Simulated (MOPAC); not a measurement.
# C3H9BO (SMILES BCCCO), step by step, part 2 of 4

MOPAC 23.2.5. Earlier steps stand in the parts before.

**4. Energy and one-electron properties at PM6 (run 3)**

File input.mop:

```
PM6 PRTINT 1SCF LOCALIZE SINGLET MULLIK AUX(PRECISION=6) T=10M THREADS=1
C3H9BO

B -0.948390 1 0.700422 1 1.953184 1
C -0.795612 1 0.153988 1 0.495062 1
C 0.640364 1 -0.168817 1 0.119474 1
C 0.775561 1 -0.719074 1 -1.304051 1
O 0.787964 1 0.335233 1 -2.279657 1
H -0.002993 1 0.797160 1 2.656759 1
H -2.030460 1 1.004866 1 2.323861 1
H -1.449965 1 -0.736107 1 0.418222 1
H -1.240998 1 0.902726 1 -0.185688 1
H 1.066956 1 -0.901200 1 0.834167 1
H 1.275981 1 0.737353 1 0.212022 1
H -0.030983 1 -1.427027 1 -1.563175 1
H 1.756993 1 -1.203308 1 -1.469939 1
H 0.001438 1 0.903522 1 -2.178009 1
```

Launch:

```bash
$ mopac input.mop
```

input.out:

```text
MOPAC v23.2.5
PM6 CALCULATION RESULTS

 *  PM6        - The PM6 Hamiltonian to be used
 *  SINGLET    - SPIN STATE DEFINED AS A SINGLET
 *  1SCF       - DO 1 SCF AND THEN STOP
 *  THREADS=1  - MULTI-THREADING NOT USED
 *  PRTINT     - INTERATOMIC DISTANCES TO BE PRINTED
 *  AUX        - OUTPUT AUXILIARY INFORMATION
 *  LOCALIZE   - LOCALIZED ORBITALS TO BE PRINTED
 *  MULLIK     - THE MULLIKEN ANALYSIS TO BE PERFORMED
PM6 PRTINT 1SCF LOCALIZE SINGLET MULLIK AUX(PRECISION=6) T=10M THREADS=1
 C3H9BO

   ATOM   CHEMICAL          X               Y               Z
  NUMBER   SYMBOL      (ANGSTROMS)     (ANGSTROMS)     (ANGSTROMS)

     1       B         -0.94839000  *   0.70042200  *   1.95318400  *
     2       C         -0.79561200  *   0.15398800  *   0.49506200  *
     3       C          0.64036400  *  -0.16881700  *   0.11947400  *
     4       C          0.77556100  *  -0.71907400  *  -1.30405100  *
     5       O          0.78796400  *   0.33523300  *  -2.27965700  *
     6       H         -0.00299300  *   0.79716000  *   2.65675900  *
     7       H         -2.03046000  *   1.00486600  *   2.32386100  *
     8       H         -1.44996500  *  -0.73610700  *   0.41822200  *
     9       H         -1.24099800  *   0.90272600  *  -0.18568800  *
    10       H          1.06695600  *  -0.90120000  *   0.83416700  *
    11       H          1.27598100  *   0.73735300  *   0.21202200  *
    12       H         -0.03098300  *  -1.42702700  *  -1.56317500  *
    13       H          1.75699300  *  -1.20330800  *  -1.46993900  *
    14       H          0.00143800  *   0.90352200  *  -2.17800900  *

          CARTESIAN COORDINATES

    NO.       ATOM           X           Y           Z

     1         B         -0.9484      0.7004      1.9532
     2         C         -0.7956      0.1540      0.4951
     3         C          0.6404     -0.1688      0.1195
     4         C          0.7756     -0.7191     -1.3041
     5         O          0.7880      0.3352     -2.2797
     6         H         -0.0030      0.7972      2.6568
     7         H         -2.0305      1.0049      2.3239
     8         H         -1.4500     -0.7361      0.4182
     9         H         -1.2410      0.9027     -0.1857
    10         H          1.0670     -0.9012      0.8342
    11         H          1.2760      0.7374      0.2120
    12         H         -0.0310     -1.4270     -1.5632
    13         H          1.7570     -1.2033     -1.4699
    14         H          0.0014      0.9035     -2.1780

           Empirical Formula: C3 H9 O B  =    14 atoms

      MOLECULAR POINT GROUP   :   C1

 SINGLET STATE CALCULATION

      RHF CALCULATION, NO. OF DOUBLY OCCUPIED LEVELS = 15

            INTERATOMIC DISTANCES

                  B  1       C  2       C  3       C  4       O  5       H  6
 ------------------------------------------------------------------------------
     B    1   0.000000
     C    2   1.564625   0.000000
     C    3   2.577248   1.518979   0.000000
     C    4   3.949247   2.543153   1.532150   0.000000
     O    5   4.589687   3.199942   2.455948   1.436497   0.000000
     H    6   1.182435   2.390575   2.790132   4.311975   5.020676   0.000000
     H    7   1.183623   2.365026   3.656522   4.899742   5.439145   2.065087
     H    8   2.161319   1.107407   2.186445   2.814157   3.665330   3.075010
     H    9   2.168253   1.105621   2.186516   2.819128   2.970428   3.102145
     H   10   2.806958   2.167389   1.108671   2.165654   3.361920   2.711284
     H   11   2.825037   2.170697   1.110729   2.161036   2.570666   2.759727
     H   12   4.210992   2.705662   2.205699   1.104018   2.071130   4.770287
     H   13   4.760363   3.495608   2.200742   1.106892   1.990419   4.912134
     H   14   4.243840   2.888321   2.614683   1.998971   0.975658   4.835940

                  H  7       H  8       H  9       H 10       H 11       H 12
 ------------------------------------------------------------------------------
     H    7   0.000000
     H    8   2.645642   0.000000
     H    9   2.632778   1.759019   0.000000
     H   10   3.930173   2.556395   3.101758   0.000000
     H   11   3.932427   3.105541   2.553567   1.765110   0.000000
     H   12   5.002106   2.533143   2.964685   2.688720   3.089340   0.000000
     H   13   5.797737   3.750734   3.882349   2.424113   2.612763   1.804328
     H   14   4.940214   3.396376   2.347976   3.669544   2.713728   2.410504

                  H 13       H 14
 ------------------------------
     H   13   0.000000
     H   14   2.832326   0.000000

 -------------------------------------------------------------------------------
 PM6 PRTINT 1SCF LOCALIZE SINGLET MULLIK AUX(PRECISION=6) T=10M THREADS=1
 C3H9BO

     1SCF WAS SPECIFIED, SO BFGS WAS NOT USED
     SCF FIELD WAS ACHIEVED

                              PM6 CALCULATION

          FINAL HEAT OF FORMATION =        -40.79031 KCAL/MOL =    -170.66666 KJ/MOL

          COSMO AREA              =        127.08 SQUARE ANGSTROMS
          COSMO VOLUME            =        114.34 CUBIC ANGSTROMS

          IONIZATION POTENTIAL    =         10.364042 EV
          HOMO LUMO ENERGIES (EV) =        -10.364 -0.095
          NO. OF FILLED LEVELS    =         15
          MOLECULAR WEIGHT        =         71.9135         POINT GROUP:  C1

          MOLECULAR DIMENSIONS (Angstroms)

            Atom       Atom       Distance
            H    13    H     7     5.79774
            H     6    H    14     3.68973
            H    11    H     8     2.66798

          SCF CALCULATIONS        =          1

          WALL-CLOCK TIME         =      0.016 SECONDS
          COMPUTATION TIME        =      0.015 SECONDS

   ATOM   CHEMICAL          X               Y               Z
  NUMBER   SYMBOL      (ANGSTROMS)     (ANGSTROMS)     (ANGSTROMS)

     1       B         -0.94839000  *   0.70042200  *   1.95318400  *
     2       C         -0.79561200  *   0.15398800  *   0.49506200  *
     3       C          0.64036400  *  -0.16881700  *   0.11947400  *
     4       C          0.77556100  *  -0.71907400  *  -1.30405100  *
     5       O          0.78796400  *   0.33523300  *  -2.27965700  *
     6       H         -0.00299300  *   0.79716000  *   2.65675900  *
     7       H         -2.03046000  *   1.00486600  *   2.32386100  *
     8       H         -1.44996500  *  -0.73610700  *   0.41822200  *
     9       H         -1.24099800  *   0.90272600  *  -0.18568800  *
    10       H          1.06695600  *  -0.90120000  *   0.83416700  *
    11       H          1.27598100  *   0.73735300  *   0.21202200  *
    12       H         -0.03098300  *  -1.42702700  *  -1.56317500  *
    13       H          1.75699300  *  -1.20330800  *  -1.46993900  *
    14       H          0.00143800  *   0.90352200  *  -2.17800900  *

                             CARTESIAN COORDINATES

   1    B       -0.948390000     0.700422000     1.953184000
   2    C       -0.795612000     0.153988000     0.495062000
   3    C        0.640364000    -0.168817000     0.119474000
   4    C        0.775561000    -0.719074000    -1.304051000
   5    O        0.787964000     0.335233000    -2.279657000
   6    H       -0.002993000     0.797160000     2.656759000
   7    H       -2.030460000     1.004866000     2.323861000
   8    H       -1.449965000    -0.736107000     0.418222000
   9    H       -1.240998000     0.902726000    -0.185688000
  10    H        1.066956000    -0.901200000     0.834167000
  11    H        1.275981000     0.737353000     0.212022000
  12    H       -0.030983000    -1.427027000    -1.563175000
  13    H        1.756993000    -1.203308000    -1.469939000
  14    H        0.001438000     0.903522000    -2.178009000

            INTERATOMIC DISTANCES

                  B  1       C  2       C  3       C  4       O  5       H  6
 ------------------------------------------------------------------------------
     B    1   0.000000
     C    2   1.564625   0.000000
     C    3   2.577248   1.518979   0.000000
     C    4   3.949247   2.543153   1.532150   0.000000
     O    5   4.589687   3.199942   2.455948   1.436497   0.000000
     H    6   1.182435   2.390575   2.790132   4.311975   5.020676   0.000000
     H    7   1.183623   2.365026   3.656522   4.899742   5.439145   2.065087
     H    8   2.161319   1.107407   2.186445   2.814157   3.665330   3.075010
     H    9   2.168253   1.105621   2.186516   2.819128   2.970428   3.102145
     H   10   2.806958   2.167389   1.108671   2.165654   3.361920   2.711284
     H   11   2.825037   2.170697   1.110729   2.161036   2.570666   2.759727
     H   12   4.210992   2.705662   2.205699   1.104018   2.071130   4.770287
     H   13   4.760363   3.495608   2.200742   1.106892   1.990419   4.912134
     H   14   4.243840   2.888321   2.614683   1.998971   0.975658   4.835940

                  H  7       H  8       H  9       H 10       H 11       H 12
 ------------------------------------------------------------------------------
     H    7   0.000000
     H    8   2.645642   0.000000
     H    9   2.632778   1.759019   0.000000
     H   10   3.930173   2.556395   3.101758   0.000000
     H   11   3.932427   3.105541   2.553567   1.765110   0.000000
     H   12   5.002106   2.533143   2.964685   2.688720   3.089340   0.000000
     H   13   5.797737   3.750734   3.882349   2.424113   2.612763   1.804328
     H   14   4.940214   3.396376   2.347976   3.669544   2.713728   2.410504

                  H 13       H 14
 ------------------------------
     H   13   0.000000
     H   14   2.832326   0.000000

           Empirical Formula: C3 H9 O B  =    14 atoms

      MOLECULAR POINT GROUP   :   C1

                  EIGENVALUES
 -29.90189 -27.29129 -24.10730 -20.96573 -17.83243 -16.75798 -15.82903 -15.15968
 -14.36340 -13.15039 -12.64107 -11.96136 -11.28391 -11.10644 -10.36404  -0.09545
   2.64326   2.81938   3.98896   4.16328   4.94398   5.17551   5.31796   5.58041
   5.80539   5.94866   6.03127   6.28563   6.40900

              NET ATOMIC CHARGES AND DIPOLE CONTRIBUTIONS

  ATOM NO.   TYPE          CHARGE      No. of ELECS.   s-Pop       p-Pop
    1          B           0.049942        2.9501     1.14545     1.80461
    2          C          -0.425957        4.4260     1.09553     3.33042
    3          C          -0.301636        4.3016     1.09180     3.20983
    4          C           0.004553        3.9954     1.10057     2.89488
    5          O          -0.554204        6.5542     1.81986     4.73434
    6          H           0.031588        0.9684     0.96841
    7          H           0.025944        0.9741     0.97406
    8          H           0.161182        0.8388     0.83882
    9          H           0.155412        0.8446     0.84459
   10          H           0.143339        0.8567     0.85666
   11          H           0.154504        0.8455     0.84550
   12          H           0.111625        0.8884     0.88838
   13          H           0.138816        0.8612     0.86118
   14          H           0.304893        0.6951     0.69511
 DIPOLE           X         Y         Z       TOTAL
 POINT-CHG.    -1.072    -0.778     1.924     2.336
 HYBRID        -0.289     0.171    -0.522     0.621
 SUM           -1.361    -0.607     1.402     2.046

          ATOMIC ORBITAL ELECTRON POPULATIONS

     Atom    s        px        py        pz
    1  B   1.14545   0.91403   0.16547   0.72511
    2  C   1.09553   1.03191   1.13925   1.15926
    3  C   1.09180   1.03101   1.14772   1.03110
    4  C   1.10057   1.12418   0.89248   0.87822
    5  O   1.81986   1.58461   1.51893   1.63080
    6  H   0.96841
    7  H   0.97406
    8  H   0.83882
    9  H   0.84459
   10  H   0.85666
   11  H   0.84550
   12  H   0.88838
   13  H   0.86118
   14  H   0.69511

          NUMBER OF ITERATIONS =  11
          LOCALIZATION VALUE =   8.557023961

  NUMBER OF CENTERS  LMO ENERGY     COMPOSITION OF ORBITALS
                                    (AS PERCENT OF THE LMO)

   1    1.8317        -21.31344   O  5 65.41   H 14 34.37
   2    1.8698        -20.05336   O  5 63.37   C  4 36.49
   3    1.0061        -19.94065   O  5 99.70
   4    2.0094        -17.66310   C  3 50.26   C  4 49.50
   5    1.9782        -17.43369   C  4 55.84   H 12 44.02
   6    2.0108        -17.41405   C  2 50.01   C  3 49.72
   7    1.9862        -17.28846   C  4 56.51   H 13 42.91
   8    2.0370        -16.83659   C  2 55.98   H  9 42.10   B  1  1.68
   9    1.9835        -16.83270   C  3 56.74   H 10 42.68
  10    2.0394        -16.78361   C  2 56.14   H  8 41.81   B  1  1.85
  11    1.9722        -16.63948   C  3 57.39   H 11 42.15
  12    1.9589        -15.27807   C  2 58.73   B  1 40.70
  13    2.0095        -13.91077   B  1 51.38   H  7 48.34
  14    2.0071        -13.84215   B  1 51.70   H  6 48.06
  15    1.0210        -11.48582   O  5 98.97

                     LOCALIZED ORBITALS

    ROOT NO.    1           2           3           4           5           6

           -21.31344   -20.05336   -19.94065   -17.66310   -17.43369   -17.41405

  S  B   1  -0.00012    -0.00098     0.00177    -0.02284     0.00218     0.01046
 PX  B   1   0.00019    -0.00020     0.00039     0.00108     0.00073    -0.02558
 PY  B   1   0.00311    -0.00153     0.00113     0.00794     0.00117    -0.00006
 PZ  B   1  -0.00035     0.00073    -0.00206     0.02092    -0.00443    -0.00144

  S  C   2   0.00445    -0.00070     0.00083     0.01210    -0.01067    -0.35005
 PX  C   2  -0.00279     0.00067    -0.00109     0.01027    -0.00667    -0.58018
 PY  C   2   0.00407    -0.00169     0.00134     0.00542     0.00423     0.13127
 PZ  C   2  -0.00434     0.00145    -0.00094     0.01819     0.00144     0.15417

  S  C   3   0.01212    -0.01271     0.01598    -0.35151    -0.00991    -0.35497
 PX  C   3   0.00089    -0.00227     0.00079    -0.02254    -0.02062     0.58428
 PY  C   3  -0.00485     0.01013    -0.01375     0.21849    -0.00464    -0.12047
 PZ  C   3  -0.01287     0.01044    -0.02420     0.57517     0.00804    -0.12356

  S  C   4   0.00573     0.25289    -0.02124    -0.37440     0.41810     0.00979
 PX  C   4   0.02534    -0.03062     0.01914     0.06197    -0.47917     0.01703
 PY  C   4  -0.01155     0.42838    -0.00353    -0.24742    -0.36515    -0.00282
 PZ  C   4  -0.01952    -0.34138    -0.02338    -0.53831    -0.14358     0.00927

  S  O   5  -0.31160     0.26275     0.86217     0.00263    -0.00443     0.00234
 PX  O   5   0.61909    -0.08907     0.37862    -0.00140     0.00324    -0.00387
 PY  O   5  -0.39686    -0.50853     0.02236    -0.00480    -0.00208     0.00044
 PZ  O   5  -0.12734     0.54605    -0.33134     0.00546    -0.00481     0.00197

  S  H   6   0.00042     0.00020    -0.00019     0.00525    -0.00007     0.00962

  S  H   7  -0.00040     0.00078    -0.00107     0.01066    -0.00056    -0.02558

  S  H   8  -0.00058    -0.00035    -0.00068     0.00528     0.00566     0.00121

  S  H   9  -0.00622     0.00256    -0.00329     0.00500     0.00109     0.00168

  S  H  10  -0.00557     0.02318    -0.00467     0.00499     0.00478     0.00138

  S  H  11  -0.00017    -0.00880     0.00236     0.00181     0.02012     0.00189

  S  H  12   0.00775    -0.01517     0.02214     0.01703     0.66344     0.00746

  S  H  13  -0.02215    -0.00690    -0.00802     0.01259    -0.00189    -0.02356

  S  H  14  -0.58627    -0.00479     0.00157    -0.00112     0.01197    -0.00737

    ROOT NO.    7           8           9          10          11          12

           -17.28846   -16.83659   -16.83270   -16.78361   -16.63948   -15.27807

  S  B   1  -0.00375    -0.00721    -0.00886    -0.00679    -0.00803     0.37039
 PX  B   1   0.00061     0.00489     0.00189    -0.03267     0.00128     0.06038
 PY  B   1   0.00084     0.11598     0.00230    -0.12854    -0.00193    -0.18034
 PZ  B   1   0.00372    -0.05716     0.00013     0.02908     0.00128    -0.48333

  S  C   2   0.01407     0.36832    -0.00764     0.36737    -0.00822     0.39172
 PX  C   2   0.02281    -0.22789     0.00482    -0.35458     0.00900    -0.01065
 PY  C   2  -0.00428     0.44853    -0.01364    -0.54622     0.01954     0.22835
 PZ  C   2  -0.00158    -0.41357     0.01576    -0.04857     0.00361     0.61770

  S  C   3  -0.01753    -0.00617     0.38414    -0.00561     0.38228    -0.01389
 PX  C   3   0.02501    -0.00431     0.22235    -0.00817     0.35007     0.00346
 PY  C   3  -0.00586     0.01082    -0.45409    -0.01894     0.55150     0.01152
 PZ  C   3   0.00140    -0.01910     0.40523    -0.00751     0.03317     0.03304

  S  C   4   0.41193    -0.00622    -0.02240    -0.00921    -0.00018     0.01855
 PX  C   4   0.57062    -0.00062     0.00804     0.00296     0.01159     0.00048
 PY  C   4  -0.25193     0.00012    -0.04017     0.00177     0.03770     0.00786
 PZ  C   4  -0.07939    -0.00666     0.03122    -0.00488    -0.01701     0.02587

  S  O   5  -0.01216    -0.00401     0.01208    -0.00031    -0.00956     0.00170
 PX  O   5   0.02477     0.00738    -0.00719     0.00035     0.00660    -0.00231
 PY  O   5  -0.01459    -0.00391    -0.01758    -0.00045     0.00884     0.00042
 PZ  O   5  -0.00590    -0.00217     0.02124     0.00011    -0.01522    -0.00012

  S  H   6  -0.00008     0.01983     0.00405     0.01855     0.00356    -0.03903

  S  H   7   0.00286    -0.00089     0.00723    -0.00004     0.00670    -0.03952

  S  H   8   0.00031     0.01955    -0.00395     0.64663     0.02597     0.00598

  S  H   9   0.00094     0.64885     0.02563     0.01920    -0.00435     0.00555

  S  H  10  -0.00247     0.02441     0.65334    -0.00272     0.01135    -0.00509

  S  H  11   0.00095    -0.00295     0.01185     0.02360     0.64922    -0.00448

  S  H  12  -0.00177     0.00158     0.00445     0.00763     0.02508    -0.00245

  S  H  13   0.65509     0.00321    -0.00429     0.00363     0.00183    -0.00564

  S  H  14   0.05498     0.01686    -0.01025     0.00066     0.01283    -0.00605

    ROOT NO.   13          14          15

           -13.91077   -13.84215   -11.48582

  S  B   1   0.46535     0.46699    -0.00371
 PX  B   1  -0.50409     0.44441    -0.00036
 PY  B   1   0.13617     0.04009     0.00141
 PZ  B   1   0.15669     0.31589     0.00326

  S  C   2  -0.02104    -0.01120     0.00035
 PX  C   2  -0.02017     0.01932     0.00266
 PY  C   2  -0.00099    -0.00795    -0.00026
 PZ  C   2  -0.01093    -0.01329     0.00086

  S  C   3   0.01435    -0.01311    -0.03214
 PX  C   3  -0.01927     0.00832    -0.00614
 PY  C   3   0.00212    -0.00083     0.01682
 PZ  C   3  -0.00070    -0.00046     0.04143

  S  C   4  -0.00369     0.00302     0.00926
 PX  C   4  -0.00007    -0.00037     0.02436
 PY  C   4  -0.00206     0.00249     0.03790
 PZ  C   4  -0.00539     0.00395     0.05297

  S  O   5  -0.00014    -0.00030     0.00446
 PX  O   5   0.00018     0.00042     0.50691
 PY  O   5   0.00007    -0.00004     0.58500
 PZ  O   5   0.00022    -0.00071     0.62486

  S  H   6  -0.03484     0.69324     0.00050

  S  H   7   0.69529    -0.03407     0.00207

  S  H   8  -0.00041     0.01005     0.00142

  S  H   9  -0.00113     0.01094     0.00222

  S  H  10   0.00002     0.00506     0.00707

  S  H  11   0.00013     0.00433     0.00415

  S  H  12  -0.00048    -0.00003     0.04683

  S  H  13   0.00218    -0.00078    -0.00694

  S  H  14   0.00043     0.00069    -0.00112

          BONDING CONTRIBUTION OF EACH M.O.

  1.8032  1.8459  0.0180  1.9755  1.9604  1.9974  1.9695  2.0257  1.9684  2.0288
  1.9587  1.9278  1.9789  1.9777  0.0619 -0.2061 -2.0717 -1.8673 -2.0194 -2.0008
 -1.8870 -1.9059 -1.9232 -1.9439 -1.9700 -1.9188 -1.9179 -1.9333 -1.9324

           MULLIKEN POPULATION ANALYSIS

        MULLIKEN POPULATIONS AND CHARGES

      NO.  ATOM   POPULATION      CHARGE
        1    B     2.929454      0.070546
        2    C     4.557823     -0.557823
        3    C     4.388897     -0.388897
        4    C     4.062674     -0.062674
        5    O     6.595181     -0.595181
        6    H     0.949690      0.050310
        7    H     0.956620      0.043380
        8    H     0.801027      0.198973
        9    H     0.807703      0.192297
       10    H     0.815767      0.184233
       11    H     0.801310      0.198690
       12    H     0.848990      0.151010
       13    H     0.818523      0.181477
       14    H     0.666343      0.333657

 *                    *
 * JOB ENDED NORMALLY *
 *                    *

 TOTAL JOB TIME:             0.03 SECONDS

 == MOPAC DONE ==
```

Run time: 0.04 s. Hardware: 1 thread of Arm Neoverse N1, shared host.

Atomic charges (e):

| atom | program's own | Mulliken |
| --- | --- | --- |
| B1 | +0.050 | +0.071 |
| C2 | -0.426 | -0.558 |
| C3 | -0.302 | -0.389 |
| C4 | +0.005 | -0.063 |
| O5 | -0.554 | -0.595 |
| H6 | +0.032 | +0.050 |
| H7 | +0.026 | +0.043 |
| H8 | +0.161 | +0.199 |
| H9 | +0.155 | +0.192 |
| H10 | +0.143 | +0.184 |
| H11 | +0.155 | +0.199 |
| H12 | +0.112 | +0.151 |
| H13 | +0.139 | +0.181 |
| H14 | +0.305 | +0.334 |

(Continued in part 3 of 4.)
